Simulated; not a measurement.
# Sc2Ta: one candidate structure, part 2 of 2

Where does Sc2Ta go from the start given, cubic Laves (C15) type (Fd-3m, No. 227)?

DFT PBE, scalar-relativistic, plane waves, PAW.

### 4 Relaxing cell and atoms

The input, input.yaml:

```yaml
crystal:
  lattice:
    - [0.0, 3.9808958866, 3.9808958866]
    - [3.9808958866, 0.0, 3.9808958866]
    - [3.9808958866, 3.9808958866, 0.0]
  atoms:
    - { symbol: Sc, position: [0.125, 0.125, 0.125] }
    - { symbol: Sc, position: [0.625, 0.125, 0.125] }
    - { symbol: Sc, position: [0.125, 0.125, 0.625] }
    - { symbol: Sc, position: [0.125, 0.625, 0.125] }
    - { symbol: Ta, position: [0.5, 0.5, 0.5] }
    - { symbol: Ta, position: [0.75, 0.75, 0.75] }
basis:
  ecutwfc: 420
kpoints:
  mp_grid: { grid: [8, 8, 8] }
hamiltonian:
  xc: pbe
scf:
  occupations: { method: gaussian, width: 0.1 }
output:
  forces: true
  stress: true
  eigenvalues: true
relax:
  adjacent_minimum: "off"
  f_tol: 0.01
  max_steps: 80
  cell: { stress_tol: 0.05 }
```

Started as:

```
$ dft run input.yaml --threads 1 --pin off --max-ram 2560MiB --backend cpu --events-out ev --progress --plain --runs-dir out
```

Log:

```text
Warning: RAYON_NUM_THREADS=1 ignored (pool sized by the plan → 1); use --threads N
Engine: dft, x86_64-unknown-linux-gnu
Pseudopotentials: kind: paw
Pseudopotential: Sc, paw, valence charge 11, recommended cutoff 420 eV (normal), Sc.paw
Pseudopotential: Ta, paw, valence charge 13, recommended cutoff 420 eV (normal), Ta.paw
Functional definition: PBE
  parameter kappa = 0.804
  parameter beta = 0.06672455060314922
  exchange = pbe_x(kappa = kappa, mu = beta*pi^2/3)
  correlation = pbe_c(beta = beta)
Crystal: 6 atoms, lattice volume = 126.175 Å³
Basis set: ecut = 420 eV, 2445 PW (Γ), exchange–correlation on 80×80×80 points (8 copies of the dense FFT grid, shifted against one another)
Bands: 42, of which v1, the nominal top of the filled ones, is band 35 counted from 1 (34 counted from 0)
Symmetry: 48 space group operations
Space group: Fd-3m (ITA 227), of the structure as read, at distance tolerance 5.0e-5 Å
k-points: 29 of 512
Non-local potential: Sc, projectors of the file, l = 0: 3, l = 1: 2, l = 2: 3, l = 3: 1
Non-local potential: Ta, projectors of the file, l = 0: 3, l = 1: 2, l = 2: 2, l = 3: 1
PAW form: soft (Blöchl's): semilocal exchange-correlation on the pseudo side does not see the compensation charge
PAW one-centre angular grid: Sc, 590 points (default); XC on 64 Gauss nodes
PAW one-centre angular grid: Ta, 590 points (default); XC on 64 Gauss nodes
Initial density: superposition of atomic densities (neutral atoms: chi_scale 0, normalization atom), corrected by the library's trained network
Initial wavefunctions: pseudopotential atomic-orbital guess
Functional: x = pbe(κ = 0.804, μ = 0.2195149727645171), c = pbe(β = 0.06672455060314922)
SCF iter   1: F=—  HF=-28403.885743 eV  |F-HF|=—  |Δ(HF+E_count)|=         —  Δρ=7.56e-3  dr2=2.06e-1  ethr=1.77e-3  ⟨swp⟩=5.7  Hψ=4900  notcnv=0
preconditioner: auto → Kerker (q_TF=auto, 2.473 Å⁻¹)  [metal: Δε(μ)=0.015 eV  Ē_g=2.294 eV  σ=0.100 eV  W_gap=0.08  n_scr=26 (ndim 8)  ℏωp=15.5 eV  f_vac=0.000  D(μ)=12.64/eV (n_scr^D=168)]
SCF iter   2: F=—  HF=-28403.870393 eV  |F-HF|=—  |Δ(HF+E_count)|=   1.53e-2  Δρ=3.81e-3  dr2=4.30e-2  ethr=2.94e-4  ⟨swp⟩=1.1  Hψ=1453  notcnv=0
SCF iter   3: F=—  HF=-28403.867678 eV  |F-HF|=—  |Δ(HF+E_count)|=   2.71e-3  Δρ=9.78e-4  dr2=1.32e-3  ethr=6.15e-5  ⟨swp⟩=2.0  Hψ=1450  notcnv=0
SCF iter   4: F=—  HF=-28403.867679 eV  |F-HF|=—  |Δ(HF+E_count)|=   9.18e-7  Δρ=3.44e-4  dr2=2.64e-4  ethr=1.89e-6  ⟨swp⟩=2.0  Hψ=1534  notcnv=0
SCF iter   5: F=—  HF=-28403.867661 eV  |F-HF|=—  |Δ(HF+E_count)|=   1.84e-5  Δρ=5.94e-5  dr2=8.34e-6  ethr=3.77e-7  ⟨swp⟩=1.7  Hψ=1302  notcnv=0
SCF iter   6: F=—  HF=-28403.867652 eV  |F-HF|=—  |Δ(HF+E_count)|=   9.05e-6  Δρ=1.40e-5  dr2=2.06e-7  ethr=1.19e-8  ⟨swp⟩=2.0  Hψ=1513  notcnv=0
SCF iter   7: F=-28403.867652 eV  HF=-28403.867652 eV  |F-HF|=5.78e-9  |Δ(HF+E_count)|=   2.10e-8  Δρ=2.96e-6  dr2=1.16e-8  ethr=1.43e-10  ⟨swp⟩=8.4  Hψ=4456  notcnv=0
SCF 1 converged in 7 iterations: F = -28403.867652 eV  dr2 = 1.16e-8
relax step   1: F+E_penalty+E_count = -28403.86765187 eV  Δ(F+E_penalty+E_count) = +0.000e0 eV  max|allowed force component| = 5.204e-18 eV/Å  Δτ_max = 0.0000 Å  P = -0.084 GPa  Ω = 126.175 Å³  (7 SCF iters, dr2 threshold 1.00e-7 eV, accepted)
Crystal: 6 atoms, lattice volume = 125.950 Å³
Initial density: handed on by an earlier stage of this run
Initial wavefunctions: those handed on with the density
iter 1 solved again at ethr=1.76e-7 eV; its pass at ethr=3.10e-3 eV (dr2=1.23e-4 eV) is discarded
SCF iter   1: F=—  HF=-28403.867740 eV  |F-HF|=—  |Δ(HF+E_count)|=         —  Δρ=1.66e-4  dr2=1.32e-4  ethr=1.76e-7  ⟨swp⟩=2.1  Hψ=5534  notcnv=0
preconditioner: auto → Kerker (q_TF=auto, 2.474 Å⁻¹)  [metal: Δε(μ)=0.012 eV  Ē_g=2.276 eV  σ=0.100 eV  W_gap=0.07  n_scr=26 (ndim 8)  ℏωp=15.5 eV  f_vac=0.000  D(μ)=12.99/eV (n_scr^D=168)]
SCF iter   2: F=—  HF=-28403.867734 eV  |F-HF|=—  |Δ(HF+E_count)|=   6.42e-6  Δρ=6.34e-5  dr2=1.92e-5  ethr=1.76e-7  ⟨swp⟩=1.7  Hψ=1276  notcnv=0
SCF iter   3: F=—  HF=-28403.867722 eV  |F-HF|=—  |Δ(HF+E_count)|=   1.24e-5  Δρ=1.01e-5  dr2=7.99e-8  ethr=2.74e-8  ⟨swp⟩=1.9  Hψ=1427  notcnv=0
SCF iter   4: F=—  HF=-28403.867718 eV  |F-HF|=—  |Δ(HF+E_count)|=   3.50e-6  Δρ=2.02e-6  dr2=7.91e-9  ethr=1.14e-10  ⟨swp⟩=2.1  Hψ=2185  notcnv=0
iter 5 did not close the SCF: its close was put off for the readings that it lacked (scf_convergence_deferred on its scf_iter line)
SCF iter   5: F=-28403.867718 eV  HF=-28403.867718 eV  |F-HF|=3.64e-12  |Δ(HF+E_count)|=  8.11e-10  Δρ=3.19e-7  dr2=1.17e-10  ethr=1.13e-11  ⟨swp⟩=2.0  Hψ=1498  notcnv=0
SCF iter   6: F=-28403.867718 eV  HF=-28403.867718 eV  |F-HF|=7.28e-12  |Δ(HF+E_count)|=  4.73e-11  Δρ=5.86e-8  dr2=5.26e-12  ethr=1.00e-12  ⟨swp⟩=1.9  Hψ=2649  notcnv=0
SCF 2 converged in 6 iterations: F = -28403.867718 eV  dr2 = 5.26e-12
relax step   2: F+E_penalty+E_count = -28403.86771815 eV  Δ(F+E_penalty+E_count) = -6.628e-5 eV  max|allowed force component| = 3.045e-17 eV/Å  Δτ_max = 0.0000 Å  P = +0.058 GPa  Ω = 125.950 Å³  energy of the carried Pulay correction = +4.788e-5 eV  (6 SCF iters, dr2 threshold 1.78e-8 eV, accepted)
Crystal: 6 atoms, lattice volume = 126.042 Å³
iter 1 solved again at ethr=2.92e-8 eV; its pass at ethr=3.10e-3 eV (dr2=2.04e-5 eV) is discarded
SCF iter   1: F=—  HF=-28403.867727 eV  |F-HF|=—  |Δ(HF+E_count)|=         —  Δρ=6.74e-5  dr2=2.18e-5  ethr=2.92e-8  ⟨swp⟩=2.0  Hψ=5540  notcnv=0
preconditioner: auto → Kerker (q_TF=auto, 2.474 Å⁻¹)  [metal: Δε(μ)=0.012 eV  Ē_g=2.276 eV  σ=0.100 eV  W_gap=0.07  n_scr=26 (ndim 8)  ℏωp=15.5 eV  f_vac=0.000  D(μ)=13.01/eV (n_scr^D=168)]
SCF iter   2: F=—  HF=-28403.867723 eV  |F-HF|=—  |Δ(HF+E_count)|=   4.48e-6  Δρ=2.57e-5  dr2=3.17e-6  ethr=2.92e-8  ⟨swp⟩=1.7  Hψ=1273  notcnv=0
SCF iter   3: F=—  HF=-28403.867715 eV  |F-HF|=—  |Δ(HF+E_count)|=   7.70e-6  Δρ=4.07e-6  dr2=1.30e-8  ethr=4.54e-9  ⟨swp⟩=1.9  Hψ=1427  notcnv=0
iter 4 did not close the SCF: its close was put off for the readings that it lacked (scf_convergence_deferred on its scf_iter line)
SCF iter   4: F=-28403.867715 eV  HF=-28403.867715 eV  |F-HF|=6.11e-10  |Δ(HF+E_count)|=   4.63e-9  Δρ=8.06e-7  dr2=1.29e-9  ethr=1.86e-11  ⟨swp⟩=2.0  Hψ=2215  notcnv=0
iter 5 did not close the SCF: its close was put off for the readings that it lacked (scf_convergence_deferred on its scf_iter line)
SCF iter   5: F=-28403.867715 eV  HF=-28403.867715 eV  |F-HF|=1.46e-11  |Δ(HF+E_count)|=  1.09e-10  Δρ=1.23e-7  dr2=1.64e-11  ethr=1.84e-12  ⟨swp⟩=2.0  Hψ=1496  notcnv=0
SCF iter   6: F=-28403.867715 eV  HF=-28403.867715 eV  |F-HF|=7.28e-12  |Δ(HF+E_count)|=  1.46e-11  Δρ=2.21e-8  dr2=6.49e-13  ethr=1.00e-12  ⟨swp⟩=1.2  Hψ=2567  notcnv=0
SCF 3 converged in 6 iterations: F = -28403.867715 eV  dr2 = 6.49e-13
relax step   3: F+E_penalty+E_count = -28403.86771529 eV  Δ(F+E_penalty+E_count) = +2.866e-6 eV  max|allowed force component| = 2.294e-17 eV/Å  Δτ_max = 0.0000 Å  P = -0.000 GPa  Ω = 126.042 Å³  energy of the carried Pulay correction = +2.831e-5 eV  (6 SCF iters, dr2 threshold 8.51e-9 eV, accepted)
Initial wavefunctions: pseudopotential atomic-orbital guess (no wavefunctions were taken with the density)
iter 1 solved again at ethr=2.33e-6 eV; its pass at ethr=3.10e-3 eV (dr2=1.63e-3 eV) is discarded
SCF iter   1: F=—  HF=-28403.867714 eV  |F-HF|=—  |Δ(HF+E_count)|=         —  Δρ=1.02e-6  dr2=1.18e-9  ethr=2.33e-6  ⟨swp⟩=2.8  Hψ=7553  notcnv=0
eigensolver tolerance schedule: the retry pair's looser diagonalisation over-reported the residual by 1376788.25 of it (diagonalisation noise at an unbounded share of the residual, at the tolerance the schedule requests for it); recorded, not acted on — ethr = c·dr2/N_el stays at c = 1.0e-1
SCF iter   2: F=—  HF=-28403.867706 eV  |F-HF|=—  |Δ(HF+E_count)|=   7.52e-6  Δρ=5.71e-7  dr2=3.39e-10  ethr=1.69e-12  ⟨swp⟩=4.2  Hψ=3676  notcnv=0
SCF iter   3: F=—  HF=-28403.867706 eV  |F-HF|=—  |Δ(HF+E_count)|=  5.09e-11  Δρ=4.08e-7  dr2=1.39e-10  ethr=1.00e-12  ⟨swp⟩=1.0  Hψ=1218  notcnv=0
iter 4 did not close the SCF: its close was put off for the readings that it lacked (scf_convergence_deferred on its scf_iter line)
SCF iter   4: F=-28403.867706 eV  HF=-28403.867706 eV  |F-HF|=1.46e-11  |Δ(HF+E_count)|=  3.64e-11  Δρ=3.84e-8  dr2=1.26e-12  ethr=1.00e-12  ⟨swp⟩=1.1  Hψ=1221  notcnv=0
iter 5 did not close the SCF: its close was put off for the readings that it lacked (scf_convergence_deferred on its scf_iter line)
SCF iter   5: F=-28403.867706 eV  HF=-28403.867706 eV  |F-HF|=7.28e-12  |Δ(HF+E_count)|=  7.28e-12  Δρ=8.04e-9  dr2=6.23e-14  ethr=1.00e-12  ⟨swp⟩=1.0  Hψ=1218  notcnv=0
iter 6 did not close the SCF: its close was put off for the readings that it lacked (scf_convergence_deferred on its scf_iter line)
SCF iter   6: F=-28403.867706 eV  HF=-28403.867706 eV  |F-HF|=3.64e-12  |Δ(HF+E_count)|=  7.28e-12  Δρ=4.57e-9  dr2=3.93e-14  ethr=1.00e-12  ⟨swp⟩=1.0  Hψ=1218  notcnv=0
iter 7 did not close the SCF: its close was put off for the readings that it lacked (scf_convergence_deferred on its scf_iter line)
SCF iter   7: F=-28403.867706 eV  HF=-28403.867706 eV  |F-HF|=2.18e-11  |Δ(HF+E_count)|=  2.18e-11  Δρ=2.01e-9  dr2=4.39e-15  ethr=1.00e-12  ⟨swp⟩=1.0  Hψ=1218  notcnv=0
SCF iter   8: F=-28403.867706 eV  HF=-28403.867706 eV  |F-HF|=3.64e-12  |Δ(HF+E_count)|=  1.82e-11  Δρ=8.51e-10  dr2=1.18e-15  ethr=1.00e-12  ⟨swp⟩=1.1  Hψ=2574  notcnv=0
SCF 4 converged in 8 iterations: F = -28403.867706 eV  dr2 = 1.18e-15
relax step   4: F+E_penalty+E_count = -28403.86770606 eV  Δ(F+E_penalty+E_count) = +9.228e-6 eV  max|allowed force component| = 2.371e-17 eV/Å  Δτ_max = 0.0000 Å  P = -0.000 GPa  Ω = 126.042 Å³  stress off target by 1.26e-4 GPa  SCF on the basis re-selected at this cell (its energy is not comparable with the rows above)  (8 SCF iters)
basis re-selected at this cell: Δ(F+E_penalty+E_count) = +9.228e-6 eV, ΔP = -0.000 GPa vs the last step (what re-selecting the basis moved, of the pressure what is left beyond the Pulay correction that the steps carried, after the strain that the cell walked since its last selection, with what the two solves' SCF thresholds leave and, on support functions, any second-order correction that the steps lacked; it is no measure of the basis error at this ecutwfc). This SCF's stress stands 1.26e-4 GPa from its target on what of the cell is left free (relax.cell.stress_tol is 5.00e-2 GPa) and its largest allowed force component is 2.37e-17 eV/Å (relax.f_tol is 1.00e-2 eV/Å): within both
SCF converged after 8 iterations
Free energy (F): -28403.867706 eV
Harris-Foulkes:  -28403.867706 eV  (|F-HF|=3.64e-12)
Internal energy: -28403.802644 eV  (E = F + TS)
E sigma→0 (E₀):  -28403.835175 eV
Entropy (-TS):   -0.065063 eV (-10.844 meV/atom)
Fermi energy:    12.480774 eV
--- Per-component energies (eV) ---
  E_band       = -882.037192
  E_kinetic    = 1776.640849
  E_local      = -4453.288713  (includes V_loc(G=0)·N_el)
  E_nonlocal   = 364.920502
  E_hartree    = 1522.159368
  E_xc         = -852.778998
  E_vxc        = -922.905006  (∫ρ·V_xc dr)
  E_paw        = -20615.923497  (= ΣΔE_a)
  E_vpaw       = -691.723901  (= ΣTr[D̂ρ^β])
  E_aug_tail   = 0.000340  (compensation charges beyond the density's cutoff)
  E_ewald      = -6145.532494
  E_smearing   = -0.065063  (= −TS)
  E_closure    = -0.000000  (closes the sum)
  Σ components = -28403.867706   (vs F -28403.867706, Δ=0.00e0)
--- Forces (eV/Å), atoms counted from 1 ---
  atom   1  Sc     0.00000000     0.00000000     0.00000000
  atom   2  Sc    -0.00000000     0.00000000     0.00000000
  atom   3  Sc    -0.00000000     0.00000000    -0.00000000
  atom   4  Sc    -0.00000000     0.00000000    -0.00000000
  atom   5  Ta     0.00000000    -0.00000000    -0.00000000
  atom   6  Ta    -0.00000000     0.00000000     0.00000000
  max |Σ_I F_I| component: 3.47e-18 eV/Å
--- Stress (GPa, compression-positive) ---
       -0.000126       0.000000       0.000000
        0.000000      -0.000126       0.000000
        0.000000       0.000000      -0.000126
  P = ⅓ Tr σ = -0.0001 GPa (-0.001 kbar)
--- Band table (eV; the first three rows and the last of 29) ---
  k-point 0: bands = ["-55.2566", "-55.2492", "-36.3177", "-36.0916", "-36.0916", "-36.0916", "-21.6878", "-21.6878", "-21.6878", "-21.6270", "-21.6270", "-21.6270", "-15.8305", "-15.1744", "-15.1744", "-15.1744", "-14.9704", "-14.9704", "-14.5276", "-14.5276", "-14.5276", "-14.4589", "-14.4589", "-14.4589", "6.6162", "10.0589", "10.9731", "10.9731", "10.9731", "11.7398", "11.7398", "11.7398", "11.9879", "11.9879", "12.5364", "12.5364", "12.5364", "13.0137", "13.0137", "14.4940", "14.4940", "14.4940"]
  k-point 1: bands = ["-55.2564", "-55.2495", "-36.3114", "-36.0981", "-36.0916", "-36.0916", "-21.6889", "-21.6889", "-21.6876", "-21.6269", "-21.6259", "-21.6259", "-15.8003", "-15.1681", "-15.1608", "-15.1608", "-14.9633", "-14.9633", "-14.5448", "-14.5448", "-14.5275", "-14.5019", "-14.4640", "-14.4640", "6.7620", "10.1190", "10.9260", "10.9565", "10.9565", "11.4487", "11.7776", "11.7776", "12.0768", "12.0768", "12.5128", "12.5371", "12.5371", "13.0473", "13.0473", "14.4806", "14.4806", "14.5030"]
  k-point 2: bands = ["-55.2558", "-55.2500", "-36.2945", "-36.1159", "-36.0916", "-36.0916", "-21.6916", "-21.6916", "-21.6865", "-21.6274", "-21.6234", "-21.6234", "-15.7219", "-15.1434", "-15.1283", "-15.1283", "-14.9369", "-14.9369", "-14.6205", "-14.6009", "-14.6009", "-14.5275", "-14.4706", "-14.4706", "7.1822", "10.1221", "10.5646", "10.9397", "10.9397", "11.2628", "11.8730", "11.8730", "12.2507", "12.2507", "12.5022", "12.5723", "12.5723", "13.1084", "13.1084", "14.3708", "14.4818", "14.4818"]
  k-point 28: bands = ["-55.2529", "-55.2529", "-36.2061", "-36.2061", "-36.0919", "-36.0919", "-21.6999", "-21.6999", "-21.6576", "-21.6576", "-21.6139", "-21.6139", "-15.3273", "-15.3273", "-14.9968", "-14.9968", "-14.8445", "-14.8445", "-14.8161", "-14.8161", "-14.6257", "-14.6257", "-14.5598", "-14.5598", "9.2995", "9.2995", "10.0494", "10.0494", "11.5649", "11.5649", "11.9813", "11.9813", "12.2674", "12.2674", "12.5841", "12.5841", "12.7266", "12.7266", "13.4229", "13.4229", "13.9710", "13.9710"]
--- Relaxed structure (3 steps of the walk, 3 accepted, 1 SCFs on fresh bases) ---
  F+E_penalty+E_count = -28403.86770606 eV   max|allowed force component| = 2.371e-17 eV/Å   (the final SCF, on the basis selected at the relaxed cell)
  cell:  # Å, volume = 126.0417 Å³
    - [1.723668820502961e-34, 3.9794959922963176, 3.9794959922963176]
    - [3.9794959922963176, -7.643058049343389e-35, 3.9794959922963176]
    - [3.9794959922963176, 3.9794959922963176, -2.9258581595142647e-34]
  atoms:
    - { symbol: Sc, position: [0.12500000000000003, 0.12500000000000003, 0.12500000000000003] }
    - { symbol: Sc, position: [0.625, 0.12500000000000006, 0.12500000000000006] }
    - { symbol: Sc, position: [0.12500000000000003, 0.12500000000000003, 0.6250000000000001] }
    - { symbol: Sc, position: [0.12500000000000006, 0.625, 0.12500000000000006] }
    - { symbol: Ta, position: [0.5000000000000001, 0.5000000000000001, 0.5000000000000001] }
    - { symbol: Ta, position: [0.7500000000000002, 0.7500000000000002, 0.7500000000000002] }
```

Wall time 83 s (1 thread of Intel Xeon at 2.50GHz (Skylake/Cascade Lake), shared host); peak memory 0.5 GiB.

Step by step:

```csv
step,E - E(step 1) (eV/cell),largest force component (eV/Å),pressure (GPa),volume (Å³)
1,0.0000,0.0000,-0.08,126.17
2,-0.0001,0.0000,0.06,125.95
3,-0.0001,0.0000,0.00,126.04
4,-0.0001,0.0000,0.00,126.04
```

Step 1 is the start. Step 4 repeats the geometry before it on a plane-wave basis chosen anew for that cell, so its energy need not be comparable with the rows above.

Lengths and angles in the start's conventional setting:

|  | before | after | change |
| --- | --- | --- | --- |
| a (Å) | 7.962 | 7.959 | 0.0 % |
| b (Å) | 7.962 | 7.959 | 0.0 % |
| c (Å) | 7.962 | 7.959 | 0.0 % |
| volume (Å³/atom) | 21.03 | 21.01 | -0.1 % |
| shortest distance (Å) | 2.815 | 2.814 | 0.0 % |
| space group (0.01 Å) | Fd-3m | Fd-3m | same |

Forces and stress were held to the start's 48 operations: a distortion of lower symmetry was not tested.

### 5 Results

What follows sums up all 2 parts. Changes of volume or cell count from the first structure of part 1.

Formation energies count from the elements, computed with the same settings in runs not shown here.

| quantity | value |
| --- | --- |
| cell (conventional) | a = 7.959 Å, b = 7.959 Å, c = 7.959 Å, α = 90.00°, β = 90.00°, γ = 90.00° |
| space group | Fd-3m (No. 227) |
| volume | 21.01 Å³/atom |
| gap on the mesh | none (metal) |
| formation energy from the elements | +0.651 eV/atom |

In words: The space group stayed Fd-3m, and from the first guess the volume went from 18.59 to 21.01 Å³/atom. The formation energy of +0.65 eV/atom is positive, so the elements lie lower than this structure; another structure of the compound can lie lower. The runs treat Ta without spin-orbit coupling.
